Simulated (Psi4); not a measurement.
# RbF (SMILES [F][Rb]) at B2PLYP/def2-TZVP (core potential, density fitting for correlation)

Aim: the vertical singlet–triplet gap of RbF at B2PLYP/def2-TZVP (core potential, density fitting for correlation), from 2 runs. 

The calculation is run with Psi4 1.11.

2 further runs of the same task are left out: 2 set aside as unsound or not needed.

### 1 The system as given

The species is RbF (2 atoms), meant as a singlet with charge 0. As SMILES, `[F][Rb]`. Geometry: relaxed at PBE0-D4/def2-TZVP.

Bond lengths: F1–Rb2 2.340 Å.

### 2 A single-point energy at B2PLYP/def2-TZVP (core potential, density fitting for correlation)

Contents of frb.in:

```
memory 1600 mb

molecule system {
  F
  Rb 1 2.33953
  symmetry c1
  no_reorient
  no_com
}

set basis def2-TZVP
set puream true
set e_convergence 1e-09
set d_convergence 1e-08
set scf_type pk
set dft_radial_points 99
set dft_spherical_points 590
set num_frozen_docc 1

energy("b2plyp")
```

Launch:

```console
$ psi4 -i frb.in -o frb.out -n 1
```

frb.out:

```text
[...]
    !!!  WARNING: ECP capability is in beta. Please check occupations closely.  !!!
[...]
  Running in c1 symmetry.
[...]
  Nuclear repulsion =   18.321352606835561
[...]
  Multiplicity = 1
[...]
  Nalpha       = 9
  Nbeta        = 9
[...]
    Number of basis functions: 64
[...]
   @RKS iter   1:  -123.64066229579323   -8.21792e-01   9.57694e-03 DIIS/ADIIS
[...]
   @RKS iter  10:  -123.78263934380611   -3.90799e-12   5.72416e-09 DIIS
[...]
    Orbital Energies [Eh]
    ---------------------
    Doubly Occupied:
       1A    -25.110340     2A     -1.378280     3A     -1.081374
       4A     -0.693735     5A     -0.693735     6A     -0.679828
       7A     -0.289189     8A     -0.288873     9A     -0.288873
[...]
  @RKS Final Energy:  -123.78263934380611
   => Energetics <=
    Nuclear Repulsion Energy =             18.3213526068355606
    One-Electron Energy =                -218.2850131652904224
    Two-Electron Energy =                  83.0486966556105983
    DFT Exchange-Correlation Energy =      -6.8676754409618317
    Empirical Dispersion Energy =           0.0000000000000000
    VV10 Nonlocal Energy =                  0.0000000000000000
    Total Energy =                       -123.7826393438061103
[...]
 Multipole Moments:
 ------------------------------------------------------------------------------------
     Multipole            Electronic (a.u.)      Nuclear  (a.u.)        Total (a.u.)
 ------------------------------------------------------------------------------------
 L = 1.  Multiply by 2.5417464519 to convert [e a0] to [Debye]
 Dipole X            :         -0.0000000            0.0000000           -0.0000000
 Dipole Y            :         -0.0000000            0.0000000           -0.0000000
 Dipole Z            :         28.8631556          -25.2397745            3.6233812
 Magnitude           :                                                    3.6233812
[...]
```

Run time: 6.6 s. Hardware: 1 thread of AMD EPYC 7R43 (Zen 3), shared host; peak memory 0.4 GiB.

### 3 The triplet at the same level

Contents of job.py:

```python
import psi4

psi4.set_memory(1600000000)
psi4.set_num_threads(1)
psi4.set_output_file('psi4.out', False)

molecule = psi4.geometry("""
0 3
F      0.000000     0.000000    -0.070970
Rb     0.000000     0.000000     2.268560
symmetry c1
""")

options = {'basis': 'def2-TZVP', 'reference': 'uks', 'puream': True, 'e_convergence': 1e-09, 'd_convergence': 1e-08, 'scf_type': 'pk', 'dft_radial_points': 99, 'dft_spherical_points': 590, 'num_frozen_docc': 1, 'maxiter': 100}
psi4.set_options(options)

e = psi4.energy("B2PLYP", molecule=molecule)
print('E =', round(e, 9))
```

Launch:

```console
$ python job.py
```

psi4.out:

```text
[...]
    !!!  WARNING: ECP capability is in beta. Please check occupations closely.  !!!
[...]
  Running in c1 symmetry.
[...]
  Nuclear repulsion =   18.321352606835564
[...]
  Multiplicity = 3
[...]
  Nalpha       = 10
  Nbeta        = 8
[...]
    Number of basis functions: 64
[...]
   @UKS iter   1:  -123.58464025750220   -7.65771e-01   3.23673e-03 ADIIS/DIIS
[...]
   @UKS iter  12:  -123.61305631015676   -3.09797e-12   1.78513e-09 DIIS
[...]
   @S^2 Observed:                2.002694244E+00
[...]
    Orbital Energies [Eh]
    ---------------------
    Alpha Occupied:
       1A    -25.520173     2A     -1.482124     3A     -1.407970
       4A     -0.787565     5A     -0.719791     6A     -0.719791
       7A     -0.676916     8A     -0.640055     9A     -0.640055
      10A     -0.112028
    Alpha Virtual:
      11A     -0.004161    12A     -0.004161    13A      0.000639
      14A      0.023054    15A      0.023202    16A      0.023202
      17A      0.023742    18A      0.023742    19A      0.037374
      20A      0.078253    21A      0.078253    22A      0.079528
      23A      0.082655    24A      0.082655    25A      0.090906
[...]
  @UKS Final Energy:  -123.61305631015676
   => Energetics <=
    Nuclear Repulsion Energy =             18.3213526068355641
    One-Electron Energy =                -214.7390967338665178
    Two-Electron Energy =                  79.5545324181609885
    DFT Exchange-Correlation Energy =      -6.7498446012868110
    Empirical Dispersion Energy =           0.0000000000000000
    VV10 Nonlocal Energy =                  0.0000000000000000
    Total Energy =                       -123.6130563101567645
[...]
 Multipole Moments:
 ------------------------------------------------------------------------------------
     Multipole            Electronic (a.u.)      Nuclear  (a.u.)        Total (a.u.)
 ------------------------------------------------------------------------------------
 L = 1.  Multiply by 2.5417464519 to convert [e a0] to [Debye]
 Dipole X            :          0.0000004            0.0000000            0.0000004
 Dipole Y            :          0.0000000            0.0000000            0.0000000
 Dipole Z            :         24.5739110          -25.2397745           -0.6658635
 Magnitude           :                                                    0.6658635
[...]
```

Standard output:

```text
E = -123.698900235
```

It took 9 s on 1 thread of AMD EPYC 7R43 (Zen 3), shared host; peak memory 0.4 GiB.

### 4 Outcome

Level: B2PLYP/def2-TZVP (core potential, density fitting for correlation), 1 core orbital frozen.

| quantity | value |
| --- | --- |
| singlet: total energy | -123.89178 Eh |
| singlet: HOMO energy (SCF part's orbitals) | -7.86 eV |
| singlet: LUMO energy (SCF part's orbitals) | -0.76 eV |
| singlet: HOMO–LUMO gap (SCF part's orbitals) | 7.10 eV |
| triplet: total energy | -123.69890 Eh |
| triplet: HOMO energy (SCF part's orbitals) (highest over α and β) | -3.05 eV |
| triplet: ⟨S²⟩ | 2.003 |
| vertical energy of the triplet above the singlet | 5.248 eV |

**Reading.** At this shape the triplet lies 5.25 eV (121 kcal/mol) above the singlet.
